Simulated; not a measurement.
Born–Oppenheimer molecular dynamics of a periodic cell of 19 atoms, Mg5Te2O12 (host Mg3TeO6, host structure R-3, one Mg atom removed), cell charge -2. It goes on from the last frame of an earlier run, with new velocities.

Method: DFT PBE, scalar-relativistic, plane waves, PAW. Settings: accuracy low, cutoff 420 eV, k mesh 2x2x2, fermi-dirac smearing 0.05 eV, no spin polarisation.

```
ensemble            : NVT, Nosé–Hoover chain
time step           : 1.5 fs
steps asked         : 100
set temperature     : 1170 K
starting velocities : zero
thermostat          : time constant 100 fs, chain length 1
seed                : 999521
```

First frame:

```xyz
19
Lattice="4.2945 2.4794 3.4410 -4.2945 2.4794 3.4410 0.0000 -4.9588 3.4410" Properties=species:S:1:pos:R:3
Mg -1.332 1.891 3.065
Mg 1.988 0.473 2.981
Mg 0.879 1.882 7.204
Mg 1.406 -1.600 7.238
Mg -0.502 -2.025 3.087
Te 0.046 -0.037 0.080
Te -0.135 0.051 5.124
O -0.730 -1.414 6.141
O 1.415 0.306 6.261
O -0.943 1.397 6.225
O 0.537 1.524 3.919
O -1.490 -0.002 3.819
O 0.881 -1.067 4.048
O 3.969 0.774 4.507
O -2.564 2.338 4.605
O 1.032 3.781 5.747
O 2.584 -2.556 5.975
O -3.762 -1.049 5.787
O -0.818 -3.557 4.582
```

(1) What does the run give?

(2) What happens to the structure?

(3) How do temperature and energy run in time?

Answers

(1) The run went to its last step.

```yaml
steps_done: 100
time_covered: 150 fs
mean_temperature_over_the_second_half: 644 K
spread_of_the_potential_energy_over_the_second_half: 13.4 meV per atom
mean_potential_energy_of_the_second_half_above_the_start: -25.2 meV per atom
```

The conserved energy stayed within 0.33 meV per atom of its start (net change 0.048 meV per atom), so the integration is sound. The mean temperature of the second half is 45 % below the set value. A run of 0.15 ps of so small a system gives no equilibrium averages. Limits of this set-up: low accuracy level, charged cell in a uniform background, uncorrected.

(2) Mean squared displacements from the first frame to the last, about the centre of mass: Mg 0.06 Å², Te 0.06 Å², O 0.07 Å². Another seed would give other details.

(3) 
```
time (fs)  T (K)  potential energy less start (eV)  conserved less start (meV/atom)
      0.0      0                             0.000                             0.00
      4.5    111                            -0.260                            -0.09
      9.0    351                            -0.819                            -0.25
     13.5    548                            -1.269                            -0.33
     18.0    615                            -1.410                            -0.28
     22.5    597                            -1.347                            -0.20
     27.0    578                            -1.283                            -0.19
     31.5    564                            -1.230                            -0.24
     36.0    514                            -1.090                            -0.21
     40.5    449                            -0.913                            -0.14
     45.0    441                            -0.869                            -0.11
     49.5    517                            -1.018                            -0.18
     54.0    608                            -1.195                            -0.27
     58.5    617                            -1.174                            -0.26
     63.0    544                            -0.957                            -0.16
     67.5    483                            -0.774                            -0.10
     72.0    501                            -0.776                            -0.14
     76.5    559                            -0.864                            -0.21
     81.0    580                            -0.856                            -0.21
     85.5    556                            -0.742                            -0.13
     90.0    560                            -0.692                            -0.09
     94.5    624                            -0.778                            -0.17
     99.0    668                            -0.807                            -0.24
    103.5    619                            -0.615                            -0.15
    108.0    551                            -0.381                            -0.03
    112.5    567                            -0.350                            -0.08
    117.0    626                            -0.408                            -0.15
    121.5    643                            -0.361                            -0.12
    126.0    623                            -0.222                            -0.05
    130.5    624                            -0.133                             0.00
    135.0    690                            -0.189                            -0.03
    139.5    785                            -0.298                            -0.09
    144.0    837                            -0.291                            -0.08
    148.5    838                            -0.157                             0.02
```

The run took 11 min on 1 CPU thread of a shared host.
